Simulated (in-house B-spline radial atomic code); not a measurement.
# Lv³⁸⁺: binding energies from hole states

Aim: binding energies of the shells of Lv³⁸⁺, from runs with electrons taken out, set against the orbital energies of the parent.

Program: in-house B-spline radial atomic code version 1. Level of theory: Dirac-Hartree-Fock, average of configuration, Fermi nucleus, basis-set limit. These are calculated values, not measurements, unless marked.

## 1. The atom as given

* element: livermorium (Z = 116)
* charge: +38
* electrons: 78
* configuration: [Xe] 4f14 5d10
* Hamiltonian: Dirac-Coulomb
* nucleus: Fermi, rms radius 6.123 fm

Outer shells as boxes (Hund's rule):

[Xe] 4f14 5d10
```
[Xe] core
4f [↑↓][↑↓][↑↓][↑↓][↑↓][↑↓][↑↓]
5d [↑↓][↑↓][↑↓][↑↓][↑↓]
```

The configuration is taken from the isoelectronic series, and need not be the lowest at this charge.

Settings, as recorded:

```ini
Z = 116
electrons = 78.0
configuration = [Xe] 4f14 5d10
hamiltonian = dirac
method = hf
spin_polarised = False
nucleus = fermi
rms_radius = 6.122588435307758
mass_number = 293
atomic_mass = 293.204583
speed_of_light = 137.035999084
```

This reference run was done before. Its total energy is -51536.552769 hartree, and its levels are (the highest eight at most):

```csv
orbital,occupation,energy (eV),<r> (bohr)
4d5/2,6,-2971.03,0.2542
4f5/2,6,-2433.93,0.2328
4f7/2,8,-2389.14,0.2380
5s1/2,2,-2106.20,0.4119
5p1/2,2,-1979.68,0.4146
5p3/2,4,-1669.13,0.4831
5d3/2,4,-1472.49,0.4939
5d5/2,6,-1425.15,0.5117
```

## 2. The 4f5/2 hole

In configurations, a minus sign after the shell means j = l − 1/2 and a plus sign j = l + 1/2; the count of electrons follows.

Changes to the settings of step 1:

```diff
@@ -1,4 +1,4 @@
 Z = 116
-electrons = 78.0
-configuration = [Xe] 4f14 5d10
+electrons = 77.0
+configuration = 1s2 2s2 2p6 3s2 3p6 3d10 4s2 4p6 4d10 4f-5 4f+8 5s2 5p6 5d10
 hamiltonian = dirac
```

Main fields of the result record, rounded:

```text
{
  "status": "converged",
  "iterations": 9,
  "energy [hartree]": {"total": -51447.429644, "kinetic": 76972.8218875, "nuclear": -141898.123004, "coulomb": 14144.1438997, "exact_exchange": -666.272426752},
  "breit [hartree]": {"gaunt": 101.8676, "retardation": -10.13425, "frequency_dependence": -2.981661},
  "qed [hartree]": {"uehling": -40.70553, "wichmann_kroll": 2.61409},
  "recoil [hartree]": 0.04403408,
  "orbitals [hartree, bohr; first row names the columns]": [
    ["name", "occ", "eps", "<r>"],
    ["1s1/2", 2.0, -7844.1369, 0.0091518],
    ["2s1/2", 2.0, -1670.6893, 0.037478],
    ["2p1/2", 2.0, -1632.2312, 0.0287],
    ["2p3/2", 4.0, -1142.6352, 0.042827],
    ["3s1/2", 2.0, -491.49986, 0.099931],
    ["3p1/2", 2.0, -472.10566, 0.091965],
    ["3p3/2", 4.0, -351.99709, 0.11695],
    ["3d3/2", 4.0, -321.22486, 0.09955],
    ["3d5/2", 6.0, -301.92543, 0.10621],
    ["4s1/2", 2.0, -178.16751, 0.21343],
    ["4p1/2", 2.0, -168.42491, 0.2084],
    ["4p3/2", 4.0, -132.90699, 0.25149],
    ["4d3/2", 4.0, -117.63949, 0.24199],
    ["4d5/2", 6.0, -112.21249, 0.25293],
    ["4f5/2", 5.0, -92.587208, 0.23127],
    ["4f7/2", 8.0, -90.982707, 0.23628],
    ["5s1/2", 2.0, -79.70721, 0.40913],
    ["5p1/2", 2.0, -75.036654, 0.4115],
    ["5p3/2", 4.0, -63.402676, 0.4788],
    ["5d3/2", 4.0, -56.134581, 0.48859],
    ["5d5/2", 6.0, -54.361808, 0.50589]
  ],
  "sum_r [bohr^k]": {"-1": 1224.559, "1": 18.13691, "2": 6.848692},
  "energy_minus_base [hartree]": 89.1231245
}
```

Wall time 0.57 s (1 thread, shared host).

energy_minus_base is the energy less that of the reference run.

## 3. The 4f7/2 hole

Changes to the settings of step 2:

```diff
@@ -2,3 +2,3 @@
 electrons = 77.0
-configuration = 1s2 2s2 2p6 3s2 3p6 3d10 4s2 4p6 4d10 4f-5 4f+8 5s2 5p6 5d10
+configuration = 1s2 2s2 2p6 3s2 3p6 3d10 4s2 4p6 4d10 4f-6 4f+7 5s2 5p6 5d10
 hamiltonian = dirac
```

Results of the run:

```text
{
  "status": "converged",
  "iterations": 9,
  "energy [hartree]": {"total": -51449.0607038, "kinetic": 76977.4061491, "nuclear": -141907.284672, "coulomb": 14147.1830558, "exact_exchange": -666.365237155},
  "breit [hartree]": {"gaunt": 101.9014, "retardation": -10.1343, "frequency_dependence": -2.980607},
  "qed [hartree]": {"uehling": -40.70522, "wichmann_kroll": 2.61407},
  "recoil [hartree]": 0.04402927,
  "orbitals [hartree, bohr; first row names the columns]": [
    ["name", "occ", "eps", "<r>"],
    ["1s1/2", 2.0, -7844.0554, 0.0091518],
    ["2s1/2", 2.0, -1670.6043, 0.037478],
    ["2p1/2", 2.0, -1632.1483, 0.0287],
    ["2p3/2", 4.0, -1142.5474, 0.042827],
    ["3s1/2", 2.0, -491.4278, 0.099934],
    ["3p1/2", 2.0, -472.08682, 0.091979],
    ["3p3/2", 4.0, -351.88955, 0.11695],
    ["3d3/2", 4.0, -321.28244, 0.099597],
    ["3d5/2", 6.0, -301.76191, 0.10619],
    ["4s1/2", 2.0, -178.13754, 0.21345],
    ["4p1/2", 2.0, -168.50457, 0.20842],
    ["4p3/2", 4.0, -132.84287, 0.25154],
    ["4d3/2", 4.0, -117.797, 0.24192],
    ["4d5/2", 6.0, -112.07716, 0.25305],
    ["4f5/2", 6.0, -92.628037, 0.23128],
    ["4f7/2", 7.0, -90.907785, 0.23638],
    ["5s1/2", 2.0, -79.699713, 0.40916],
    ["5p1/2", 2.0, -75.045365, 0.41147],
    ["5p3/2", 4.0, -63.392403, 0.47887],
    ["5d3/2", 4.0, -56.145499, 0.48853],
    ["5d5/2", 6.0, -54.346244, 0.50601]
  ],
  "sum_r [bohr^k]": {"-1": 1224.638, "1": 18.13417, "2": 6.847862},
  "energy_minus_base [hartree]": 87.4920647
}
```

Wall time 0.58 s (1 thread, shared host).

## 4. The 5s hole

Changes to the settings of step 3:

```diff
@@ -2,3 +2,3 @@
 electrons = 77.0
-configuration = 1s2 2s2 2p6 3s2 3p6 3d10 4s2 4p6 4d10 4f-6 4f+7 5s2 5p6 5d10
+configuration = 1s2 2s2 2p6 3s2 3p6 3d10 4s2 4p6 4d10 4f14 5s1 5p6 5d10
 hamiltonian = dirac
```

Results of the run:

```text
{
  "status": "converged",
  "iterations": 9,
  "energy [hartree]": {"total": -51459.2189707, "kinetic": 76931.0792309, "nuclear": -141930.595464, "coulomb": 14208.2145448, "exact_exchange": -667.917281952},
  "breit [hartree]": {"gaunt": 101.787, "retardation": -10.11934, "frequency_dependence": -2.98179},
  "qed [hartree]": {"uehling": -40.63178, "wichmann_kroll": 2.609851},
  "recoil [hartree]": 0.04399221,
  "orbitals [hartree, bohr; first row names the columns]": [
    ["name", "occ", "eps", "<r>"],
    ["1s1/2", 2.0, -7843.3718, 0.0091517],
    ["2s1/2", 2.0, -1669.6112, 0.037476],
    ["2p1/2", 2.0, -1631.2564, 0.028697],
    ["2p3/2", 4.0, -1141.5448, 0.042822],
    ["3s1/2", 2.0, -490.21141, 0.099947],
    ["3p1/2", 2.0, -470.90133, 0.091974],
    ["3p3/2", 4.0, -350.7455, 0.11697],
    ["3d3/2", 4.0, -320.08275, 0.099597],
    ["3d5/2", 6.0, -300.65231, 0.10623],
    ["4s1/2", 2.0, -177.19378, 0.21398],
    ["4p1/2", 2.0, -167.56737, 0.20878],
    ["4p3/2", 4.0, -132.12892, 0.25199],
    ["4d3/2", 4.0, -117.00213, 0.24262],
    ["4d5/2", 6.0, -111.44341, 0.25372],
    ["4f5/2", 6.0, -91.744488, 0.23237],
    ["4f7/2", 8.0, -90.091111, 0.23748],
    ["5s1/2", 1.0, -79.447113, 0.41018],
    ["5p1/2", 2.0, -74.542255, 0.413],
    ["5p3/2", 4.0, -63.034126, 0.48103],
    ["5d3/2", 4.0, -55.884952, 0.49067],
    ["5d5/2", 6.0, -54.116781, 0.50812]
  ],
  "sum_r [bohr^k]": {"-1": 1224.837, "1": 18.02152, "2": 6.775122},
  "energy_minus_base [hartree]": 77.3337978
}
```

Run time: 0.59 s. Hardware: 1 thread, shared host.

## 5. The 5p1/2 hole

Changes to the settings of step 4:

```diff
@@ -2,3 +2,3 @@
 electrons = 77.0
-configuration = 1s2 2s2 2p6 3s2 3p6 3d10 4s2 4p6 4d10 4f14 5s1 5p6 5d10
+configuration = 1s2 2s2 2p6 3s2 3p6 3d10 4s2 4p6 4d10 4f14 5s2 5p-1 5p+4 5d10
 hamiltonian = dirac
```

Results of the run:

```text
{
  "status": "converged",
  "iterations": 9,
  "energy [hartree]": {"total": -51463.8699332, "kinetic": 76936.6682067, "nuclear": -141940.462608, "coulomb": 14208.2049075, "exact_exchange": -668.280439367},
  "breit [hartree]": {"gaunt": 101.7223, "retardation": -10.11823, "frequency_dependence": -2.987645},
  "qed [hartree]": {"uehling": -40.67678, "wichmann_kroll": 2.611927},
  "recoil [hartree]": 0.04420435,
  "orbitals [hartree, bohr; first row names the columns]": [
    ["name", "occ", "eps", "<r>"],
    ["1s1/2", 2.0, -7843.5159, 0.0091515],
    ["2s1/2", 2.0, -1669.6801, 0.037475],
    ["2p1/2", 2.0, -1631.2489, 0.028698],
    ["2p3/2", 4.0, -1141.577, 0.042822],
    ["3s1/2", 2.0, -490.25193, 0.099932],
    ["3p1/2", 2.0, -470.86154, 0.091985],
    ["3p3/2", 4.0, -350.75245, 0.11697],
    ["3d3/2", 4.0, -320.07362, 0.099595],
    ["3d5/2", 6.0, -300.65446, 0.10623],
    ["4s1/2", 2.0, -177.24536, 0.21377],
    ["4p1/2", 2.0, -167.49546, 0.209],
    ["4p3/2", 4.0, -132.14136, 0.25207],
    ["4d3/2", 4.0, -116.97003, 0.24254],
    ["4d5/2", 6.0, -111.44522, 0.25376],
    ["4f5/2", 6.0, -91.723145, 0.23232],
    ["4f7/2", 8.0, -90.085409, 0.2375],
    ["5s1/2", 2.0, -79.191516, 0.41054],
    ["5p1/2", 1.0, -74.782447, 0.41263],
    ["5p3/2", 4.0, -63.130686, 0.48056],
    ["5d3/2", 4.0, -55.777846, 0.49129],
    ["5d5/2", 6.0, -54.144887, 0.5079]
  ],
  "sum_r [bohr^k]": {"-1": 1224.923, "1": 18.01843, "2": 6.771478},
  "energy_minus_base [hartree]": 72.6828353
}
```

It took 0.61 s on 1 thread, shared host.

Radial density 4πr²n(r) and radial functions P(r) = rR(r):

```csv
r (bohr),4πr²n,5p3/2,5d5/2
0.00101,94.48,0.0092,0.0001
0.00150,131.3,0.0182,0.0002
0.00222,171.2,0.0355,0.0006
0.00329,205.7,0.0678,0.0017
0.00488,221.1,0.1257,0.0049
0.00723,208.7,0.2211,0.0139
0.0107,183.9,0.3596,0.0378
0.0159,187.9,0.5175,0.0970
0.0235,227.1,0.5922,0.2236
0.0348,228.3,0.3996,0.4476
0.0516,197.9,-0.1803,0.7082
0.0765,237.5,-0.7643,0.7147
0.113,198.2,-0.4154,0.0756
0.168,173.0,0.8415,-0.9052
0.249,159.1,0.7418,-0.6918
0.369,69.14,-1.1900,1.0019
0.546,44.91,-1.6436,1.6542
0.810,5.011,-0.4974,0.6473
1.20,0.03359,-0.0308,0.0586
1.78,4.186e-06,-0.0002,0.0007
```

On the record's full grid the radial density has clear maxima near r = 0.0049, 0.029, 0.076, 0.20 bohr.

X-ray form factor of the spherical density:

```csv
sinθ/λ (1/Å),f (electrons)
0,77.000
0.1,76.504
0.2,75.051
0.3,72.741
0.4,69.729
0.6,62.356
0.8,54.454
1,47.186
1.4,36.224
1.8,29.001
2.5,20.361
4,12.629
6,8.101
```

## 6. The 5p3/2 hole

Changes to the settings of step 5:

```diff
@@ -2,3 +2,3 @@
 electrons = 77.0
-configuration = 1s2 2s2 2p6 3s2 3p6 3d10 4s2 4p6 4d10 4f14 5s2 5p-1 5p+4 5d10
+configuration = 1s2 2s2 2p6 3s2 3p6 3d10 4s2 4p6 4d10 4f14 5s2 5p-2 5p+3 5d10
 hamiltonian = dirac
```

Results of the run:

```text
{
  "status": "converged",
  "iterations": 9,
  "energy [hartree]": {"total": -51475.257485, "kinetic": 76990.8506139, "nuclear": -142024.031144, "coulomb": 14226.7683454, "exact_exchange": -668.845300245},
  "breit [hartree]": {"gaunt": 101.8301, "retardation": -10.11917, "frequency_dependence": -2.963867},
  "qed [hartree]": {"uehling": -40.70199, "wichmann_kroll": 2.613812},
  "recoil [hartree]": 0.04399439,
  "orbitals [hartree, bohr; first row names the columns]": [
    ["name", "occ", "eps", "<r>"],
    ["1s1/2", 2.0, -7842.9916, 0.0091517],
    ["2s1/2", 2.0, -1669.3338, 0.037476],
    ["2p1/2", 2.0, -1630.9462, 0.028698],
    ["2p3/2", 4.0, -1141.234, 0.042824],
    ["3s1/2", 2.0, -489.95509, 0.09994],
    ["3p1/2", 2.0, -470.61897, 0.091976],
    ["3p3/2", 4.0, -350.45324, 0.11699],
    ["3d3/2", 4.0, -319.8001, 0.099601],
    ["3d5/2", 6.0, -300.36602, 0.10624],
    ["4s1/2", 2.0, -176.98441, 0.21384],
    ["4p1/2", 2.0, -167.32291, 0.20881],
    ["4p3/2", 4.0, -131.88125, 0.25249],
    ["4d3/2", 4.0, -116.76696, 0.24276],
    ["4d5/2", 6.0, -111.20498, 0.25389],
    ["4f5/2", 6.0, -91.499964, 0.23252],
    ["4f7/2", 8.0, -89.843877, 0.23763],
    ["5s1/2", 2.0, -79.095986, 0.41045],
    ["5p1/2", 2.0, -74.541717, 0.41314],
    ["5p3/2", 3.0, -63.044936, 0.48068],
    ["5d3/2", 4.0, -55.79366, 0.49114],
    ["5d5/2", 6.0, -53.954102, 0.50885]
  ],
  "sum_r [bohr^k]": {"-1": 1225.645, "1": 17.9623, "2": 6.715202},
  "energy_minus_base [hartree]": 61.2952835
}
```

Wall time 0.58 s (1 thread, shared host).

## 7. The 5d3/2 hole

Changes to the settings of step 6:

```diff
@@ -2,3 +2,3 @@
 electrons = 77.0
-configuration = 1s2 2s2 2p6 3s2 3p6 3d10 4s2 4p6 4d10 4f14 5s2 5p-2 5p+3 5d10
+configuration = 1s2 2s2 2p6 3s2 3p6 3d10 4s2 4p6 4d10 4f14 5s2 5p6 5d-3 5d+6
 hamiltonian = dirac
```

Results of the run:

```text
{
  "status": "converged",
  "iterations": 9,
  "energy [hartree]": {"total": -51482.4838283, "kinetic": 76999.032435, "nuclear": -142040.795581, "coulomb": 14228.9376362, "exact_exchange": -669.658318182},
  "breit [hartree]": {"gaunt": 101.8641, "retardation": -10.12909, "frequency_dependence": -2.979317},
  "qed [hartree]": {"uehling": -40.70177, "wichmann_kroll": 2.613846},
  "recoil [hartree]": 0.04400712,
  "orbitals [hartree, bohr; first row names the columns]": [
    ["name", "occ", "eps", "<r>"],
    ["1s1/2", 2.0, -7842.8748, 0.0091517],
    ["2s1/2", 2.0, -1669.307, 0.037476],
    ["2p1/2", 2.0, -1630.874, 0.028698],
    ["2p3/2", 4.0, -1141.2314, 0.042823],
    ["3s1/2", 2.0, -489.94661, 0.099936],
    ["3p1/2", 2.0, -470.59157, 0.091976],
    ["3p3/2", 4.0, -350.4513, 0.11698],
    ["3d3/2", 4.0, -319.75869, 0.09961],
    ["3d5/2", 6.0, -300.35719, 0.10623],
    ["4s1/2", 2.0, -176.97729, 0.21382],
    ["4p1/2", 2.0, -167.27096, 0.20884],
    ["4p3/2", 4.0, -131.88926, 0.2522],
    ["4d3/2", 4.0, -116.69646, 0.24311],
    ["4d5/2", 6.0, -111.1908, 0.2539],
    ["4f5/2", 6.0, -91.456784, 0.2325],
    ["4f7/2", 8.0, -89.821403, 0.23765],
    ["5s1/2", 2.0, -79.170773, 0.41071],
    ["5p1/2", 2.0, -74.416081, 0.413],
    ["5p3/2", 4.0, -63.019278, 0.48101],
    ["5d3/2", 3.0, -55.782241, 0.4909],
    ["5d5/2", 6.0, -54.035739, 0.50865]
  ],
  "sum_r [bohr^k]": {"-1": 1225.789, "1": 17.95168, "2": 6.70169},
  "energy_minus_base [hartree]": 54.0689402
}
```

Wall time 0.61 s (1 thread, shared host).

## 8. The 5d5/2 hole

Changes to the settings of step 7:

```diff
@@ -2,3 +2,3 @@
 electrons = 77.0
-configuration = 1s2 2s2 2p6 3s2 3p6 3d10 4s2 4p6 4d10 4f14 5s2 5p6 5d-3 5d+6
+configuration = 1s2 2s2 2p6 3s2 3p6 3d10 4s2 4p6 4d10 4f14 5s2 5p6 5d-4 5d+5
 hamiltonian = dirac
```

Results of the run:

```text
{
  "status": "converged",
  "iterations": 9,
  "energy [hartree]": {"total": -51484.2175468, "kinetic": 77004.2980046, "nuclear": -142051.696865, "coulomb": 14232.9390623, "exact_exchange": -669.757748599},
  "breit [hartree]": {"gaunt": 101.8844, "retardation": -10.12895, "frequency_dependence": -2.977963},
  "qed [hartree]": {"uehling": -40.70141, "wichmann_kroll": 2.613824},
  "recoil [hartree]": 0.04400892,
  "orbitals [hartree, bohr; first row names the columns]": [
    ["name", "occ", "eps", "<r>"],
    ["1s1/2", 2.0, -7842.7783, 0.0091517],
    ["2s1/2", 2.0, -1669.2243, 0.037476],
    ["2p1/2", 2.0, -1630.8072, 0.028699],
    ["2p3/2", 4.0, -1141.1353, 0.042824],
    ["3s1/2", 2.0, -489.8862, 0.099938],
    ["3p1/2", 2.0, -470.5393, 0.091976],
    ["3p3/2", 4.0, -350.38863, 0.11697],
    ["3d3/2", 4.0, -319.72786, 0.0996],
    ["3d5/2", 6.0, -300.28092, 0.10624],
    ["4s1/2", 2.0, -176.9249, 0.21382],
    ["4p1/2", 2.0, -167.2487, 0.20881],
    ["4p3/2", 4.0, -131.83259, 0.25222],
    ["4d3/2", 4.0, -116.69339, 0.24278],
    ["4d5/2", 6.0, -111.11337, 0.25427],
    ["4f5/2", 6.0, -91.423372, 0.23254],
    ["4f7/2", 8.0, -89.762078, 0.23766],
    ["5s1/2", 2.0, -79.142105, 0.41076],
    ["5p1/2", 2.0, -74.520153, 0.41335],
    ["5p3/2", 4.0, -62.919559, 0.48112],
    ["5d3/2", 4.0, -55.775078, 0.49133],
    ["5d5/2", 5.0, -54.000386, 0.5085]
  ],
  "sum_r [bohr^k]": {"-1": 1225.883, "1": 17.93744, "2": 6.685496},
  "energy_minus_base [hartree]": 52.3352217
}
```

Wall time 0.58 s (1 thread, shared host).

## 9. Results

| hole | ΔSCF (eV) | −ε of the parent (eV) | −ε less ΔSCF (eV) |
| --- | --- | --- | --- |
| 4f5/2 | 2425.16 | 2433.93 | 8.77 |
| 4f7/2 | 2380.78 | 2389.14 | 8.36 |
| 5s | 2104.36 | 2106.20 | 1.84 |
| 5p1/2 | 1977.80 | 1979.68 | 1.88 |
| 5p3/2 | 1667.93 | 1669.13 | 1.20 |
| 5d3/2 | 1471.29 | 1472.49 | 1.20 |
| 5d5/2 | 1424.11 | 1425.15 | 1.04 |

Every ΔSCF value lies below −ε, since the other electrons relax into the hole: by 8.8 eV for 4f5/2 and 1.04 eV for 5d5/2. The spin-orbit splitting of the 4f hole is 44.38 eV. Values are for the free ion, measured from the vacuum level.
